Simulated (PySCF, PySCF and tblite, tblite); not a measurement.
# C₇H₁₂O: a path driven as ring inversion, and NMR exchange, part 2 of 3

PySCF and tblite. Atoms count from 0. The steps go on from the part before.

## 12. Saddle search, leg 3

Job settings and geometry (Å):

```
{"job": {"xc": "GFN2-xTB", "basis": "xTB", "kind": "saddle"}, "charge": 0, "multiplicity": 1}
O      1.851620     1.116335    -1.490586
C      1.382235     0.686094    -0.466401
C      1.539974    -0.760785    -0.060957
C      0.347853    -1.558936    -0.595568
C     -0.945412    -1.228746     0.142802
C     -1.505966     0.150133    -0.208723
C     -0.914121     1.345112     0.544619
C      0.617456     1.560766     0.501328
H      1.589759    -0.861388     1.023650
H      2.459836    -1.148774    -0.501609
H      0.227258    -1.344962    -1.660348
H      0.563561    -2.624124    -0.493290
H     -0.784864    -1.304577     1.220632
H     -1.691230    -1.979371    -0.130224
H     -2.576052     0.150455     0.019404
H     -1.405506     0.306330    -1.284794
H     -1.222163     1.279911     1.589979
H     -1.388898     2.234161     0.125568
H      0.820295     2.598272     0.230040
H      1.034364     1.384095     1.494477
```

Output:

```text
step      E/eV     max force
  0    -684.96595   0.0578
  1    -684.98899   0.0890
  2    -685.00350   0.2922
  3    -684.99583   0.0528
  4    -685.00393   0.0787
  5    -685.00935   0.0726
  6    -685.01178   0.0435
  7    -685.01183   0.0041
  8    -685.01183   0.0010
lowest wavenumbers (cm-1): -92.0 109.8 194.2 288.5 301.5 387.8
```

Point group C1; 1 imaginary mode, 92i cm⁻¹, carried by C6, C7, H17, H16. Steps downhill from it reached both ends.

## 13. Shieldings, start: PBE0/pcSseg-1 in chloroform

Job settings and geometry (Å):

```
{"job": {"kind": "nmr", "xc": "PBE0", "basis": "pcSseg-1", "solvent": "chloroform", "pop": false}, "charge": 0, "multiplicity": 1}
O      2.695028     1.398976    -0.160507
C      1.624324     0.843547    -0.099903
C      1.420605    -0.516963    -0.723404
C      0.505922    -1.479629     0.035335
C     -0.979031    -1.283616    -0.261532
C     -1.584601    -0.045401     0.391184
C     -0.922027     1.265303    -0.026774
C      0.453865     1.490881     0.601825
H      2.412567    -0.957851    -0.847738
H      1.019554    -0.349980    -1.727786
H      0.777160    -2.496064    -0.259254
H      0.684867    -1.395599     1.108802
H     -1.525083    -2.159978     0.096536
H     -1.122999    -1.230257    -1.343559
H     -1.527371    -0.144094     1.478060
H     -2.643309    -0.002003     0.123708
H     -1.570075     2.085984     0.289692
H     -0.847231     1.313525    -1.114668
H      0.672099     2.559997     0.657491
H      0.450589     1.113898     1.629193
```

Output:

```text
coarse grid: 16128 points
cycle   1  E = -348.5579989300  dE =  1.043e+00  |g| = 7.972e-01  |ddm| = 3.910e+00
cycle   2  E = -348.3043062716  dE =  2.537e-01  |g| = 1.418e+00  |ddm| = 1.952e+00
cycle   3  E = -348.6817335942  dE = -3.774e-01  |g| = 1.737e-01  |ddm| = 1.428e+00
cycle   4  E = -348.6883574635  dE = -6.624e-03  |g| = 5.377e-02  |ddm| = 1.782e-01
cycle   5  E = -348.6890070343  dE = -6.496e-04  |g| = 9.556e-03  |ddm| = 5.415e-02
cycle   6  E = -348.6890263965  dE = -1.936e-05  |g| = 2.986e-03  |ddm| = 1.058e-02
cycle   7  E = -348.6890282214  dE = -1.825e-06  |g| = 7.136e-04  |ddm| = 3.321e-03
final grid: 154128 points
cycle   8  E = -348.7513029224  dE = -8.328e-05  |g| = 1.342e-02  |ddm| = 4.621e-02
cycle   9  E = -348.7512320757  dE =  7.085e-05  |g| = 2.341e-02  |ddm| = 2.796e-02
cycle  10  E = -348.7513408044  dE = -1.087e-04  |g| = 2.615e-03  |ddm| = 1.872e-02
cycle  11  E = -348.7513421500  dE = -1.346e-06  |g| = 4.363e-04  |ddm| = 2.135e-03
cycle  12  E = -348.7513421925  dE = -4.259e-08  |g| = 8.324e-05  |ddm| = 5.070e-04
cycle  13  E = -348.7513421940  dE = -1.453e-09  |g| = 2.219e-05  |ddm| = 9.652e-05
cycle  14  E = -348.7513421941  dE = -1.176e-10  |g| = 3.459e-06  |ddm| = 2.165e-05
converged SCF energy = -348.7513421941

GIAO shielding tensors (ppm)
atom      isotropic    diamagn.    paramagn.     s11        s22        s33       span
  0 O     -308.380     397.980    -706.360   -857.091   -378.349    310.299   1167.390
  1 C      -38.195     248.380    -286.575   -107.975    -97.989     91.378    199.353
  2 C      138.508     250.437    -111.929    123.606    135.521    156.397     32.790
  3 C      159.652     247.874     -88.221    153.458    155.731    169.768     16.310
  4 C      150.194     246.735     -96.541    142.497    152.628    155.457     12.960
  5 C      150.212     246.727     -96.515    142.541    152.626    155.469     12.929
  6 C      159.645     247.879     -88.233    153.446    155.737    169.753     16.307
  7 C      138.533     250.410    -111.877    123.636    135.546    156.418     32.781
  8 H       29.153      30.010      -0.858     24.341     28.541     34.575     10.234
  9 H       29.152      30.339      -1.187     26.496     28.281     32.680      6.184
 10 H       29.769      29.704       0.065     23.823     28.617     36.867     13.045
 11 H       30.166      31.059      -0.893     27.580     28.180     34.739      7.159
 12 H       29.573      29.657      -0.084     24.477     28.256     35.986     11.509
 13 H       30.281      30.757      -0.476     26.512     28.834     35.498      8.986
 14 H       30.281      30.760      -0.479     26.508     28.835     35.500      8.991
 15 H       29.574      29.654      -0.079     24.477     28.259     35.988     11.511
 16 H       29.767      29.703       0.065     23.822     28.615     36.865     13.044
 17 H       30.165      31.053      -0.888     27.578     28.179     34.739      7.162
 18 H       29.154      30.009      -0.855     24.341     28.544     34.578     10.238
 19 H       29.150      30.342      -1.192     26.494     28.278     32.679      6.184
```

Wall time 42 s (1 thread of Intel Xeon Platinum 8175M at 2.50GHz, shared host); peak memory 1.1 GiB.

This run: HOMO -7.06 eV, LUMO -0.28 eV; dipole 3.93 D.

## 14. Shieldings, saddle of leg 1: PBE0/pcSseg-1 in chloroform

Job settings and geometry (Å):

```
{"job": {"kind": "nmr", "xc": "PBE0", "basis": "pcSseg-1", "solvent": "chloroform", "pop": false}, "charge": 0, "multiplicity": 1}
O      2.675684     1.388648    -0.151537
C      1.607087     0.834094    -0.091050
C      1.283872    -0.404559    -0.892672
C      0.615604    -1.459905    -0.012487
C     -0.909652    -1.339130     0.156575
C     -1.626245     0.022963    -0.012696
C     -0.837828     1.344532     0.024961
C      0.483339     1.321837     0.792479
H      2.215582    -0.790334    -1.310919
H      0.631297    -0.137248    -1.725000
H      0.819259    -2.444537    -0.438696
H      1.101340    -1.442264     0.965705
H     -1.147547    -1.728712     1.148544
H     -1.378117    -2.021014    -0.556139
H     -2.386633     0.067061     0.769821
H     -2.168541     0.007620    -0.960401
H     -1.486613     2.098297     0.476158
H     -0.632833     1.685079    -0.992467
H      0.738472     2.323634     1.143406
H      0.402475     0.673936     1.666415
```

Output:

```text
coarse grid: 16128 points
cycle   1  E = -348.5470351617  dE =  1.028e+00  |g| = 7.828e-01  |ddm| = 3.913e+00
cycle   2  E = -348.3065554696  dE =  2.405e-01  |g| = 1.388e+00  |ddm| = 1.915e+00
cycle   3  E = -348.6656605992  dE = -3.591e-01  |g| = 1.710e-01  |ddm| = 1.391e+00
cycle   4  E = -348.6720854382  dE = -6.425e-03  |g| = 5.261e-02  |ddm| = 1.752e-01
cycle   5  E = -348.6727073933  dE = -6.220e-04  |g| = 9.188e-03  |ddm| = 5.285e-02
cycle   6  E = -348.6727250408  dE = -1.765e-05  |g| = 2.897e-03  |ddm| = 1.015e-02
cycle   7  E = -348.6727267657  dE = -1.725e-06  |g| = 7.063e-04  |ddm| = 3.274e-03
final grid: 154128 points
cycle   8  E = -348.7347338760  dE = -7.012e-05  |g| = 1.334e-02  |ddm| = 4.775e-02
cycle   9  E = -348.7346610661  dE =  7.281e-05  |g| = 2.359e-02  |ddm| = 2.791e-02
cycle  10  E = -348.7347711468  dE = -1.101e-04  |g| = 2.511e-03  |ddm| = 1.865e-02
cycle  11  E = -348.7347724072  dE = -1.260e-06  |g| = 3.771e-04  |ddm| = 2.045e-03
cycle  12  E = -348.7347724390  dE = -3.177e-08  |g| = 7.425e-05  |ddm| = 4.518e-04
cycle  13  E = -348.7347724401  dE = -1.168e-09  |g| = 1.941e-05  |ddm| = 9.429e-05
cycle  14  E = -348.7347724402  dE = -8.879e-11  |g| = 3.559e-06  |ddm| = 1.999e-05
converged SCF energy = -348.7347724402

GIAO shielding tensors (ppm)
atom      isotropic    diamagn.    paramagn.     s11        s22        s33       span
  0 O     -299.793     397.520    -697.313   -842.244   -368.319    311.185   1153.429
  1 C      -37.154     248.941    -286.095   -108.547    -95.910     92.997    201.544
  2 C      145.566     251.548    -105.982    127.125    144.328    165.243     38.118
  3 C      161.662     246.953     -85.291    144.673    166.856    173.459     28.786
  4 C      163.766     243.876     -80.110    141.134    174.127    176.036     34.902
  5 C      163.758     243.880     -80.121    141.127    174.124    176.024     34.897
  6 C      161.660     246.954     -85.293    144.675    166.851    173.455     28.780
  7 C      145.565     251.546    -105.982    127.125    144.328    165.241     38.116
  8 H       29.560      30.136      -0.576     24.795     28.597     35.288     10.493
  9 H       28.843      30.846      -2.004     25.453     28.802     32.272      6.819
 10 H       29.662      29.592       0.070     23.695     28.623     36.666     12.971
 11 H       29.866      30.850      -0.984     26.345     28.174     35.081      8.736
 12 H       29.639      29.693      -0.053     24.157     28.871     35.889     11.732
 13 H       29.637      29.482       0.154     23.573     29.323     36.014     12.441
 14 H       29.636      29.480       0.155     23.572     29.321     36.013     12.441
 15 H       29.638      29.692      -0.054     24.157     28.869     35.888     11.731
 16 H       29.661      29.590       0.070     23.695     28.622     36.666     12.971
 17 H       29.866      30.851      -0.985     26.346     28.172     35.079      8.733
 18 H       29.560      30.137      -0.577     24.796     28.597     35.288     10.493
 19 H       28.843      30.845      -2.002     25.454     28.802     32.273      6.819
```

Wall time 53 s (1 thread of Intel Xeon Platinum 8175M at 2.50GHz, shared host); peak memory 1.1 GiB.

Key values: HOMO -7.07 eV, LUMO -0.24 eV; dipole 3.98 D.

Orbitals, density, ELF and potential are computed afterwards from the orbital file.

Frontier orbitals at PBE0/pcSseg-1, with the share of their density that lies nearest to each atom:

```tsv
orbital	energy (eV)	lies on
HOMO	-7.07	O0 57 %; C1, C2, C7 about 10 % each
LUMO	-0.24	C1 46 %; O0 29 %
```

ELF in a plane through or near 7 of the atoms.

Ten even steps from ' ' (0.00) to '@' (1.00):
```
                                                        
                                                        
                                                        
                      ++@@@@++                          
                    --@@@@@@%%..    ::..                
              ----  ..**@@@@##....++%%##..              
            ==@@@@**..::####**====##%%**                
          ..##@@@@@@****##--%%%%++++==    ----..        
            --##%%##::==##++##**##%%##::++%%%%++::      
                ::##%%%%==    ::##**--****++%%**--      
                ::**%%##==    ..++++::****++%%**--      
            ..++##==**::%%****++**%%**--++%%##==::      
            ==%%@@%%++####..==%%++==::    ----..        
            ::**##==..--%%##++==::--++::                
              ....  ..**@@@@%%::  ..==--                
                    ==@@@@@@@@::                        
                    ..**@@@@**                          
                                                        
                                                        
                                                        
```
The map spans 11.2 Å across and 10.4 Å up, centred on the molecule. Atoms in the plane (x, y in Å): O0 (3.0, 0.0), C1 (1.8, 0.0), C3 (-0.1, -1.5), C4 (-1.4, -0.7), H10 (-0.4, -2.6), H14 (-2.1, 1.3), H16 (-0.4, 2.6).

On the surface of density 0.002 e/bohr³ the electrostatic potential runs from -2.09 V near O0 to 1.03 V near H9.

## 15. Single-point energy, minimum 1: PBE0/pcSseg-1 in chloroform

Job settings and geometry (Å):

```
{"job": {"kind": "sp", "xc": "PBE0", "basis": "pcSseg-1", "solvent": "chloroform", "pop": false}, "charge": 0, "multiplicity": 1}
O      1.776570     1.475255    -1.381801
C      1.318103     0.769188    -0.517862
C      1.386762    -0.740600    -0.611938
C      0.376963    -1.494190     0.245025
C     -1.066067    -1.217736    -0.175490
C     -1.363862     0.268536    -0.376807
C     -0.842327     1.154374     0.755814
C      0.691494     1.336515     0.738859
H      2.401787    -1.015136    -0.306311
H      1.288013    -1.021868    -1.663022
H      0.571298    -2.565745     0.157702
H      0.510760    -1.230207     1.294414
H     -1.733641    -1.620781     0.589708
H     -1.281379    -1.743741    -1.108203
H     -2.446345     0.394959    -0.454227
H     -0.932345     0.610547    -1.319756
H     -1.161772     0.738961     1.713396
H     -1.307278     2.136068     0.654840
H      0.940067     2.397735     0.784235
H      1.148433     0.845457     1.599098
```

Output:

```text
coarse grid: 16128 points
cycle   1  E = -348.5555290862  dE =  1.049e+00  |g| = 7.933e-01  |ddm| = 3.930e+00
cycle   2  E = -348.3043747835  dE =  2.512e-01  |g| = 1.412e+00  |ddm| = 1.958e+00
cycle   3  E = -348.6773013187  dE = -3.729e-01  |g| = 1.754e-01  |ddm| = 1.430e+00
cycle   4  E = -348.6840211304  dE = -6.720e-03  |g| = 5.469e-02  |ddm| = 1.796e-01
cycle   5  E = -348.6846915160  dE = -6.704e-04  |g| = 9.157e-03  |ddm| = 5.295e-02
cycle   6  E = -348.6847088309  dE = -1.731e-05  |g| = 2.919e-03  |ddm| = 9.839e-03
cycle   7  E = -348.6847105926  dE = -1.762e-06  |g| = 7.297e-04  |ddm| = 3.018e-03
final grid: 154128 points
cycle   8  E = -348.7464877121  dE = -6.944e-05  |g| = 1.286e-02  |ddm| = 4.226e-02
cycle   9  E = -348.7464191804  dE =  6.853e-05  |g| = 2.282e-02  |ddm| = 2.651e-02
cycle  10  E = -348.7465225094  dE = -1.033e-04  |g| = 2.430e-03  |ddm| = 1.791e-02
cycle  11  E = -348.7465236733  dE = -1.164e-06  |g| = 3.855e-04  |ddm| = 1.992e-03
cycle  12  E = -348.7465237058  dE = -3.255e-08  |g| = 7.728e-05  |ddm| = 4.361e-04
cycle  13  E = -348.7465237070  dE = -1.238e-09  |g| = 2.290e-05  |ddm| = 9.338e-05
cycle  14  E = -348.7465237072  dE = -1.231e-10  |g| = 3.712e-06  |ddm| = 2.009e-05
converged SCF energy = -348.7465237072
```

Wall time 22 s (1 thread of Intel Xeon Platinum 8175M at 2.50GHz, shared host); peak memory 0.74 GiB.

This run: HOMO -7.06 eV, LUMO -0.33 eV; dipole 3.78 D.

**Single-point energy, saddle of leg 2: PBE0/pcSseg-1 in chloroform**

Job settings and geometry (Å):

```
{"job": {"kind": "sp", "xc": "PBE0", "basis": "pcSseg-1", "solvent": "chloroform", "pop": false}, "charge": 0, "multiplicity": 1}
O      1.782449     1.649797    -1.143119
C      1.305316     0.847516    -0.378711
C      1.488890    -0.637332    -0.602363
C      0.394604    -1.641129    -0.176323
C     -0.987834    -1.110048     0.243744
C     -1.399472     0.206343    -0.414941
C     -0.943038     1.409916     0.410763
C      0.523775     1.265859     0.839742
H      2.412639    -0.877290    -0.065209
H      1.714752    -0.762178    -1.663803
H      0.247053    -2.313593    -1.023340
H      0.773977    -2.255284     0.642812
H     -1.030383    -0.984049     1.327266
H     -1.718184    -1.882214    -0.006943
H     -2.486092     0.243073    -0.515875
H     -0.976107     0.263437    -1.419193
H     -1.568381     1.508208     1.300810
H     -1.053221     2.318823    -0.182527
H      0.895025     2.226867     1.197942
H      0.624232     0.523281     1.629270
```

Output:

```text
coarse grid: 16128 points
cycle   1  E = -348.5503253126  dE =  1.040e+00  |g| = 7.896e-01  |ddm| = 3.919e+00
cycle   2  E = -348.2988348630  dE =  2.515e-01  |g| = 1.411e+00  |ddm| = 1.918e+00
cycle   3  E = -348.6707259254  dE = -3.719e-01  |g| = 1.737e-01  |ddm| = 1.395e+00
cycle   4  E = -348.6773264526  dE = -6.601e-03  |g| = 5.399e-02  |ddm| = 1.791e-01
cycle   5  E = -348.6779840464  dE = -6.576e-04  |g| = 9.030e-03  |ddm| = 5.250e-02
cycle   6  E = -348.6780009498  dE = -1.690e-05  |g| = 2.860e-03  |ddm| = 9.857e-03
cycle   7  E = -348.6780026516  dE = -1.702e-06  |g| = 7.352e-04  |ddm| = 2.937e-03
final grid: 154128 points
cycle   8  E = -348.7398634048  dE = -7.562e-05  |g| = 1.280e-02  |ddm| = 4.355e-02
cycle   9  E = -348.7397976870  dE =  6.572e-05  |g| = 2.246e-02  |ddm| = 2.611e-02
cycle  10  E = -348.7398979748  dE = -1.003e-04  |g| = 2.503e-03  |ddm| = 1.769e-02
cycle  11  E = -348.7398992069  dE = -1.232e-06  |g| = 3.857e-04  |ddm| = 2.019e-03
cycle  12  E = -348.7398992397  dE = -3.285e-08  |g| = 7.679e-05  |ddm| = 4.464e-04
cycle  13  E = -348.7398992410  dE = -1.259e-09  |g| = 2.272e-05  |ddm| = 9.424e-05
cycle  14  E = -348.7398992411  dE = -1.257e-10  |g| = 4.108e-06  |ddm| = 2.175e-05
converged SCF energy = -348.7398992411
```

Run time: 21 s. Hardware: 1 thread of Intel Xeon Platinum 8175M at 2.50GHz, shared host; peak memory 0.75 GiB.

Key values: HOMO -7.09 eV, LUMO -0.29 eV; dipole 3.80 D.

(Part 2 of 3 ends here.)
